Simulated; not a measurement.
# NiP3: one candidate structure, part 2 of 4

Aim: relax NiP3 from this start, Ni3Sn (D0_19) type (P6_3/mmc, No. 194), and see where it ends.

DFT PBE, scalar-relativistic, plane waves, PAW. Earlier steps stand in the parts before.

## (4) Rough relaxation on the coarse mesh

input.yaml

```yaml
crystal:
  lattice:
    - [8.2743692004, 0.0, 0.0]
    - [-4.1371846002, 7.1658139279, 0.0]
    - [0.0, 0.0, 3.6833418425]
  atoms:
    - { symbol: Ni, position: [0.3333333333, 0.6666666667, 0.25] }
    - { symbol: Ni, position: [0.6666666667, 0.3333333333, 0.75] }
    - { symbol: P, position: [0.758027823, 0.516055646, 0.25] }
    - { symbol: P, position: [0.241972177, 0.758027823, 0.75] }
    - { symbol: P, position: [0.483944354, 0.241972177, 0.25] }
    - { symbol: P, position: [0.241972177, 0.483944354, 0.75] }
    - { symbol: P, position: [0.758027823, 0.241972177, 0.25] }
    - { symbol: P, position: [0.516055646, 0.758027823, 0.75] }
basis:
  ecutwfc: 420
kpoints:
  mp_grid: { grid: [3, 3, 6] }
hamiltonian:
  xc: pbe
scf:
  occupations: { method: gaussian, width: 0.1 }
  lower_state_search: "off"
output:
  forces: true
  stress: true
  eigenvalues: true
relax:
  adjacent_minimum: "off"
  f_tol: 0.04
  max_steps: 70
  cell: { stress_tol: 0.4 }
```

The run is started by

```bash
dft run input.yaml --threads 1 --pin off --max-ram 2560MiB --backend cpu --events-out ev --progress --plain --runs-dir out
```

The program printed:

```text
Warning: RAYON_NUM_THREADS=1 ignored (pool sized by the plan → 1); use --threads N
Engine: dft, x86_64-unknown-linux-gnu
Pseudopotentials: kind: paw
Pseudopotential: Ni, paw, valence charge 18, recommended cutoff 420 eV (normal), Ni.paw
Pseudopotential: P, paw, valence charge 5, recommended cutoff 420 eV (normal), P.paw
Functional definition: PBE
  parameter kappa = 0.804
  parameter beta = 0.06672455060314922
  exchange = pbe_x(kappa = kappa, mu = beta*pi^2/3)
  correlation = pbe_c(beta = beta)
Crystal: 8 atoms, lattice volume = 218.395 Å³
Basis set: ecut = 420 eV, 4255 PW (Γ), exchange–correlation on 120×120×50 points (8 copies of the dense FFT grid, shifted against one another)
Bands: 41, of which v1, the nominal top of the filled ones, is band 33 counted from 1 (32 counted from 0)
Symmetry: 24 space group operations
Space group: P63/mmc (ITA 194), of the structure as read, at distance tolerance 6.0e-5 Å
k-points: 12 of 54
Non-local potential: Ni, projectors of the file, l = 0: 3, l = 1: 2, l = 2: 3, l = 3: 1
Non-local potential: P, projectors of the file, l = 0: 2, l = 1: 2, l = 2: 2
PAW form: soft (Blöchl's): semilocal exchange-correlation on the pseudo side does not see the compensation charge
PAW one-centre angular grid: Ni, 590 points (default); XC on 64 Gauss nodes
PAW one-centre angular grid: P, 110 points (default); XC on 64 Gauss nodes
Initial density: superposition of atomic densities (neutral atoms: chi_scale 0, normalization atom), corrected by the library's trained network
Initial wavefunctions: pseudopotential atomic-orbital guess
Functional: x = pbe(κ = 0.804, μ = 0.2195149727645171), c = pbe(β = 0.06672455060314922)
SCF iter   1: F=—  HF=-16213.023740 eV  |F-HF|=—  |Δ(HF+E_count)|=         —  Δρ=7.21e-3  dr2=8.37e-2  ethr=1.77e-3  ⟨swp⟩=9.2  Hψ=2602  notcnv=0  defer=2
preconditioner: auto → LDOS  [insulator: Δε(μ)=0.151 eV  Ē_g=7.169 eV  σ=0.100 eV  W_gap=0.68  n_scr=32 (ndim 8)  ℏωp=17.8 eV  f_vac=0.196  D(μ)=3.26/eV (n_scr^D=12)  ε∞_Penn≈7.1  β→1.0]
SCF iter   2: F=—  HF=-16213.025091 eV  |F-HF|=—  |Δ(HF+E_count)|=   1.35e-3  Δρ=3.79e-3  dr2=3.29e-2  ethr=1.27e-4  ⟨swp⟩=2.3  Hψ=938  notcnv=0  defer=22
SCF iter   3: F=—  HF=-16213.019286 eV  |F-HF|=—  |Δ(HF+E_count)|=   5.80e-3  Δρ=2.94e-3  dr2=1.35e-2  ethr=4.98e-5  ⟨swp⟩=2.0  Hψ=832  notcnv=0  defer=22
SCF iter   4: F=—  HF=-16213.017426 eV  |F-HF|=—  |Δ(HF+E_count)|=   1.86e-3  Δρ=7.25e-4  dr2=1.53e-3  ethr=2.05e-5  ⟨swp⟩=2.2  Hψ=660  notcnv=0  defer=22
SCF iter   5: F=—  HF=-16213.017018 eV  |F-HF|=—  |Δ(HF+E_count)|=   4.08e-4  Δρ=2.10e-4  dr2=8.33e-5  ethr=2.31e-6  ⟨swp⟩=2.0  Hψ=728  notcnv=0  defer=22
SCF iter   6: F=—  HF=-16213.017036 eV  |F-HF|=—  |Δ(HF+E_count)|=   1.79e-5  Δρ=3.86e-5  dr2=3.19e-6  ethr=1.26e-7  ⟨swp⟩=2.0  Hψ=786  notcnv=0  defer=21
SCF iter   7: F=—  HF=-16213.017038 eV  |F-HF|=—  |Δ(HF+E_count)|=   1.98e-6  Δρ=6.81e-6  dr2=1.17e-7  ethr=4.84e-9  ⟨swp⟩=2.2  Hψ=811  notcnv=0  defer=21
SCF iter   8: F=-16213.017038 eV  HF=-16213.017038 eV  |F-HF|=1.39e-8  |Δ(HF+E_count)|=   1.41e-8  Δρ=3.78e-6  dr2=2.42e-8  ethr=1.52e-10  ⟨swp⟩=12.5  Hψ=2565  notcnv=0
SCF 1 converged in 8 iterations: F = -16213.017038 eV  dr2 = 2.42e-8
relax step   1: F+E_penalty+E_count = -16213.01703798 eV  Δ(F+E_penalty+E_count) = +0.000e0 eV  max|allowed force component| = 1.619e-1 eV/Å  Δτ_max = 0.0000 Å  P = +0.371 GPa  Ω = 218.395 Å³  (8 SCF iters, dr2 threshold 1.00e-7 eV, accepted)
Crystal: 8 atoms, lattice volume = 215.711 Å³
Basis set: ecut = 420 eV, 4171 PW (Γ), exchange–correlation on 120×120×50 points (8 copies of the dense FFT grid, shifted against one another)
Initial density: handed on by an earlier stage of this run
Initial wavefunctions: those handed on with the density
iter 1 solved again at ethr=7.54e-6 eV; its pass at ethr=3.10e-3 eV (dr2=4.98e-3 eV) is discarded
SCF iter   1: F=—  HF=-16213.023171 eV  |F-HF|=—  |Δ(HF+E_count)|=         —  Δρ=1.46e-3  dr2=5.50e-3  ethr=7.54e-6  ⟨swp⟩=2.1  Hψ=2664  notcnv=0
preconditioner: auto → LDOS  [insulator: Δε(μ)=0.154 eV  Ē_g=7.168 eV  σ=0.100 eV  W_gap=0.68  n_scr=32 (ndim 8)  ℏωp=17.9 eV  f_vac=0.186  D(μ)=3.02/eV (n_scr^D=12)  ε∞_Penn≈7.2  β→1.0]
SCF iter   2: F=—  HF=-16213.022514 eV  |F-HF|=—  |Δ(HF+E_count)|=   6.57e-4  Δρ=5.81e-4  dr2=7.42e-4  ethr=7.54e-6  ⟨swp⟩=2.0  Hψ=735  notcnv=0
SCF iter   3: F=—  HF=-16213.022535 eV  |F-HF|=—  |Δ(HF+E_count)|=   2.07e-5  Δρ=2.29e-4  dr2=1.45e-4  ethr=1.12e-6  ⟨swp⟩=2.1  Hψ=759  notcnv=0
SCF iter   4: F=—  HF=-16213.022512 eV  |F-HF|=—  |Δ(HF+E_count)|=   2.28e-5  Δρ=1.98e-5  dr2=9.31e-7  ethr=2.20e-7  ⟨swp⟩=2.0  Hψ=734  notcnv=0
SCF iter   5: F=-16213.022513 eV  HF=-16213.022513 eV  |F-HF|=3.17e-8  |Δ(HF+E_count)|=   5.76e-7  Δρ=8.99e-6  dr2=1.38e-7  ethr=1.21e-9  ⟨swp⟩=8.5  Hψ=2354  notcnv=0
SCF 2 converged in 5 iterations: F = -16213.022513 eV  dr2 = 1.38e-7
relax step   2: F+E_penalty+E_count = -16213.02251257 eV  Δ(F+E_penalty+E_count) = -5.475e-3 eV  max|allowed force component| = 8.006e-2 eV/Å  Δτ_max = 0.0111 Å  P = +0.151 GPa  Ω = 215.711 Å³  energy of the carried Pulay correction = +3.234e-4 eV  (5 SCF iters, dr2 threshold 8.00e-7 eV, accepted)
Crystal: 8 atoms, lattice volume = 208.199 Å³
Basis set: ecut = 420 eV, 4063 PW (Γ), exchange–correlation on 120×120×50 points (8 copies of the dense FFT grid, shifted against one another)
iter 1 solved again at ethr=6.83e-5 eV; its pass at ethr=3.10e-3 eV (dr2=4.51e-2 eV) is discarded
SCF iter   1: F=—  HF=-16213.034081 eV  |F-HF|=—  |Δ(HF+E_count)|=         —  Δρ=4.13e-3  dr2=4.31e-2  ethr=6.83e-5  ⟨swp⟩=2.1  Hψ=2917  notcnv=0
preconditioner: auto → LDOS  [insulator: Δε(μ)=0.177 eV  Ē_g=7.168 eV  σ=0.100 eV  W_gap=0.72  n_scr=32 (ndim 8)  ℏωp=18.2 eV  f_vac=0.172  D(μ)=2.44/eV (n_scr^D=6)  ε∞_Penn≈7.4  β→1.0]
SCF iter   2: F=—  HF=-16213.030753 eV  |F-HF|=—  |Δ(HF+E_count)|=   3.33e-3  Δρ=2.83e-3  dr2=1.64e-2  ethr=6.53e-5  ⟨swp⟩=2.0  Hψ=803  notcnv=0
SCF iter   3: F=—  HF=-16213.029113 eV  |F-HF|=—  |Δ(HF+E_count)|=   1.64e-3  Δρ=8.19e-4  dr2=1.31e-3  ethr=2.48e-5  ⟨swp⟩=2.0  Hψ=763  notcnv=0
SCF iter   4: F=—  HF=-16213.028966 eV  |F-HF|=—  |Δ(HF+E_count)|=   1.47e-4  Δρ=1.93e-4  dr2=4.94e-5  ethr=1.98e-6  ⟨swp⟩=2.2  Hψ=743  notcnv=0
SCF iter   5: F=—  HF=-16213.028976 eV  |F-HF|=—  |Δ(HF+E_count)|=   9.91e-6  Δρ=6.70e-5  dr2=7.92e-6  ethr=7.48e-8  ⟨swp⟩=3.0  Hψ=1045  notcnv=0
SCF iter   6: F=—  HF=-16213.028976 eV  |F-HF|=—  |Δ(HF+E_count)|=   5.05e-7  Δρ=1.98e-5  dr2=9.34e-7  ethr=1.20e-8  ⟨swp⟩=2.2  Hψ=732  notcnv=0
SCF iter   7: F=-16213.028976 eV  HF=-16213.028976 eV  |F-HF|=7.25e-8  |Δ(HF+E_count)|=   1.29e-7  Δρ=8.55e-6  dr2=1.29e-7  ethr=6.07e-10  ⟨swp⟩=7.4  Hψ=2349  notcnv=0
SCF 3 converged in 7 iterations: F = -16213.028976 eV  dr2 = 1.29e-7
relax step   3: F+E_penalty+E_count = -16213.02897559 eV  Δ(F+E_penalty+E_count) = -6.463e-3 eV  max|allowed force component| = 2.334e-2 eV/Å  Δτ_max = 0.0276 Å  P = -0.104 GPa  Ω = 208.199 Å³  energy of the carried Pulay correction = +1.250e-3 eV  (7 SCF iters, dr2 threshold 4.01e-7 eV, accepted)
Basis set: ecut = 420 eV, 4063 PW (Γ), exchange–correlation on 108×108×50 points (8 copies of the dense FFT grid, shifted against one another)
Initial wavefunctions: pseudopotential atomic-orbital guess (no wavefunctions were taken with the density)
iter 1 solved again at ethr=1.78e-6 eV; its pass at ethr=3.10e-3 eV (dr2=1.18e-3 eV) is discarded
SCF iter   1: F=—  HF=-16213.028108 eV  |F-HF|=—  |Δ(HF+E_count)|=         —  Δρ=3.24e-5  dr2=3.01e-7  ethr=1.78e-6  ⟨swp⟩=3.8  Hψ=3861  notcnv=0
eigensolver tolerance schedule: the retry pair's looser diagonalisation over-reported the residual by 3910.28 of it (diagonalisation noise at an unbounded share of the residual, at the tolerance the schedule requests for it); recorded, not acted on — ethr = c·dr2/N_el stays at c = 1.0e-1
preconditioner: auto → LDOS  [insulator: Δε(μ)=0.177 eV  Ē_g=7.142 eV  σ=0.100 eV  W_gap=0.72  n_scr=32 (ndim 8)  ℏωp=18.2 eV  f_vac=0.174  D(μ)=2.45/eV (n_scr^D=6)  ε∞_Penn≈7.5  β→1.0]
SCF iter   2: F=—  HF=-16213.028118 eV  |F-HF|=—  |Δ(HF+E_count)|=   9.73e-6  Δρ=2.07e-4  dr2=6.13e-5  ethr=4.55e-10  ⟨swp⟩=4.3  Hψ=1514  notcnv=0
SCF iter   3: F=—  HF=-16213.028111 eV  |F-HF|=—  |Δ(HF+E_count)|=   6.81e-6  Δρ=3.00e-5  dr2=2.17e-6  ethr=4.55e-10  ⟨swp⟩=3.0  Hψ=1102  notcnv=0
SCF iter   4: F=—  HF=-16213.028111 eV  |F-HF|=—  |Δ(HF+E_count)|=   1.48e-7  Δρ=2.65e-5  dr2=8.75e-7  ethr=4.55e-10  ⟨swp⟩=2.6  Hψ=950  notcnv=0
SCF iter   5: F=—  HF=-16213.028111 eV  |F-HF|=—  |Δ(HF+E_count)|=   1.50e-7  Δρ=2.55e-6  dr2=2.37e-8  ethr=4.55e-10  ⟨swp⟩=2.0  Hψ=865  notcnv=0
SCF iter   6: F=-16213.028111 eV  HF=-16213.028111 eV  |F-HF|=1.25e-9  |Δ(HF+E_count)|=   1.97e-9  Δρ=4.81e-7  dr2=1.41e-10  ethr=7.76e-12  ⟨swp⟩=6.9  Hψ=2685  notcnv=0
SCF 4 converged in 6 iterations: F = -16213.028111 eV  dr2 = 1.41e-10
relax step   4: F+E_penalty+E_count = -16213.02811103 eV  Δ(F+E_penalty+E_count) = +8.646e-4 eV  max|allowed force component| = 2.312e-2 eV/Å  Δτ_max = 0.0000 Å  P = -0.108 GPa  Ω = 208.199 Å³  stress off target by 1.20e-1 GPa  SCF on the basis re-selected at this cell (its energy is not comparable with the rows above)  (6 SCF iters)
basis re-selected at this cell: Δ(F+E_penalty+E_count) = +8.646e-4 eV, ΔP = -0.004 GPa vs the last step (what re-selecting the basis moved, of the pressure what is left beyond the Pulay correction that the steps carried, after the strain that the cell walked since its last selection, with what the two solves' SCF thresholds leave and, on support functions, any second-order correction that the steps lacked; it is no measure of the basis error at this ecutwfc). The dense FFT grid was sized anew with the basis: this SCF ran on 54×54×25 points, the steps before it on 60×60×25, so part of this shift can come from that change (see relax.cell in the input reference). This SCF's stress stands 1.20e-1 GPa from its target on what of the cell is left free (relax.cell.stress_tol is 4.00e-1 GPa) and its largest allowed force component is 2.31e-2 eV/Å (relax.f_tol is 4.00e-2 eV/Å): within both
SCF converged after 6 iterations
Free energy (F): -16213.028111 eV
Harris-Foulkes:  -16213.028111 eV  (|F-HF|=1.25e-9)
Internal energy: -16213.015849 eV  (E = F + TS)
E sigma→0 (E₀):  -16213.021980 eV
Entropy (-TS):   -0.012262 eV (-1.533 meV/atom)
Fermi energy:    3.731353 eV
--- Per-component energies (eV) ---
  E_band       = -1153.803286
  E_kinetic    = 982.087625
  E_local      = -14955.301778  (includes V_loc(G=0)·N_el)
  E_nonlocal   = 1474.880776
  E_hartree    = 6509.780115
  E_xc         = -533.775196
  E_vxc        = -576.671505  (∫ρ·V_xc dr)
  E_paw        = -6676.829163  (= ΣΔE_a)
  E_vpaw       = -1098.360100  (= ΣTr[D̂ρ^β])
  E_aug_tail   = 0.001003  (compensation charges beyond the density's cutoff)
  E_ewald      = -3013.859230
  E_smearing   = -0.012262  (= −TS)
  E_closure    = -0.000000  (closes the sum)
  Σ components = -16213.028111   (vs F -16213.028111, Δ=0.00e0)
--- Forces (eV/Å), atoms counted from 1 ---
  atom   1  Ni     0.00000000     0.00000000     0.00000000
  atom   2  Ni     0.00000000    -0.00000000    -0.00000000
  atom   3  P      0.00000000    -0.02311775    -0.00000000
  atom   4  P      0.02002056    -0.01155888     0.00000000
  atom   5  P      0.02002056     0.01155888    -0.00000000
  atom   6  P     -0.00000000     0.02311775     0.00000000
  atom   7  P     -0.02002056     0.01155888    -0.00000000
  atom   8  P     -0.02002056    -0.01155888     0.00000000
  max |Σ_I F_I| component: 2.78e-17 eV/Å
--- Stress (GPa, compression-positive) ---
       -0.119826      -0.000000       0.000000
        0.000000      -0.119826      -0.000000
        0.000000      -0.000000      -0.083376
  P = ⅓ Tr σ = -0.1077 GPa (-1.077 kbar)
--- Band table (eV; the first three rows and the last of 12) ---
  k-point 0: bands = ["-99.6896", "-99.6896", "-60.4450", "-60.4450", "-59.9266", "-59.9266", "-59.9266", "-59.9266", "-10.5987", "-10.3719", "-5.0194", "-5.0194", "-4.8787", "-4.8787", "-1.3955", "-0.0730", "0.2902", "0.2902", "0.3210", "0.3210", "0.5932", "0.5932", "0.7017", "0.7017", "0.7773", "1.0717", "2.6926", "2.6926", "2.7241", "3.0986", "3.0986", "3.2121", "5.2300", "6.4459", "6.4459", "6.7838", "6.7838", "6.9630", "6.9630", "7.0637", "7.5908"]
  k-point 1: bands = ["-99.6896", "-99.6896", "-60.4452", "-60.4452", "-59.9266", "-59.9266", "-59.9266", "-59.9266", "-10.4218", "-10.2118", "-4.9726", "-4.9726", "-4.8432", "-4.8432", "-1.1808", "-0.3254", "0.0224", "0.0625", "0.0625", "0.1313", "0.3854", "0.3854", "0.8307", "0.8307", "1.2892", "1.2892", "2.6002", "2.6037", "2.6037", "2.8050", "2.8050", "2.8893", "5.4350", "5.5214", "5.5214", "5.7679", "5.7679", "6.7678", "6.7678", "8.1068", "8.2035"]
  k-point 2: bands = ["-99.6896", "-99.6896", "-60.4458", "-60.4458", "-59.9266", "-59.9266", "-59.9266", "-59.9266", "-10.0057", "-9.8633", "-4.8694", "-4.8694", "-4.7857", "-4.7857", "-1.8854", "-1.7410", "-0.3525", "0.1851", "0.1851", "0.6394", "0.7485", "0.7485", "1.3672", "1.3672", "1.9816", "1.9816", "1.9840", "2.0424", "2.0424", "2.1800", "2.4541", "2.4541", "3.6687", "3.6687", "4.4679", "4.4679", "6.0131", "7.4721", "7.4721", "7.6236", "8.1919"]
  k-point 11: bands = ["-99.6897", "-99.6897", "-60.4460", "-60.4460", "-59.9266", "-59.9266", "-59.9266", "-59.9266", "-9.7116", "-9.7116", "-4.8033", "-4.8033", "-4.7996", "-4.7996", "-2.4530", "-2.4530", "0.5702", "0.5702", "0.9254", "0.9254", "1.1532", "1.1532", "1.2710", "1.2710", "1.3906", "1.3906", "1.4386", "1.4386", "2.4223", "2.4223", "2.8564", "2.8564", "2.8959", "2.8959", "3.1421", "3.1421", "6.8232", "6.8232", "7.8138", "7.8138", "8.0072"]
--- Relaxed structure (3 steps of the walk, 3 accepted, 1 SCFs on fresh bases) ---
  F+E_penalty+E_count = -16213.02811103 eV   max|allowed force component| = 2.312e-2 eV/Å   (the final SCF, on the basis selected at the relaxed cell)
  cell:  # Å, volume = 208.1993 Å³
    - [8.069878292028758, 0.0, -5.733502415748909e-34]
    - [-4.034939146014379, 6.988719606345482, -2.9796395830013705e-18]
    - [-3.926573892580591e-34, -1.5315819336243985e-18, 3.6915995464640545]
  atoms:
    - { symbol: Ni, position: [0.33333333333333337, 0.6666666666666667, 0.24999999999999997] }
    - { symbol: Ni, position: [0.6666666666666667, 0.33333333333333337, 0.7499999999999999] }
    - { symbol: P, position: [0.7607330718210779, 0.5214661436421557, 0.24999999999999997] }
    - { symbol: P, position: [0.23926692817892203, 0.7607330718210779, 0.7499999999999999] }
    - { symbol: P, position: [0.4785338563578442, 0.23926692817892212, 0.24999999999999997] }
    - { symbol: P, position: [0.23926692817892212, 0.47853385635784423, 0.7499999999999999] }
    - { symbol: P, position: [0.760733071821078, 0.23926692817892212, 0.24999999999999997] }
    - { symbol: P, position: [0.5214661436421557, 0.7607330718210779, 0.7499999999999999] }
```

Run time: 79 s. Hardware: 1 thread of AMD EPYC (Zen 3), shared host; peak memory 0.5 GiB.

Relaxation path:

```
step  E - E(step 1) (eV/cell)  largest force component (eV/Å)  pressure (GPa)  volume (Å³)
   1                   0.0000                          0.1619            0.37       218.39
   2                  -0.0055                          0.0801            0.15       215.71
   3                  -0.0119                          0.0233           -0.10       208.20
   4                  -0.0111                          0.0231           -0.11       208.20
```

Step 1 is the start. Step 4 repeats the geometry before it on a plane-wave basis chosen anew for that cell, so its energy need not be comparable with the rows above.

|  | before | after | change |
| --- | --- | --- | --- |
| a (Å) | 8.274 | 8.070 | -2.5 % |
| b (Å) | 8.274 | 8.070 | -2.5 % |
| c (Å) | 3.683 | 3.692 | +0.2 % |
| volume (Å³/atom) | 27.30 | 26.02 | -4.7 % |
| shortest distance (Å) | 2.260 | 2.266 | +0.3 % |
| space group (0.01 Å) | P6_3/mmc | P6_3/mmc | same |

The run keeps the 24 symmetry operations of the start, so it could not have lowered the symmetry.

(Continued in part 3 of 4.)
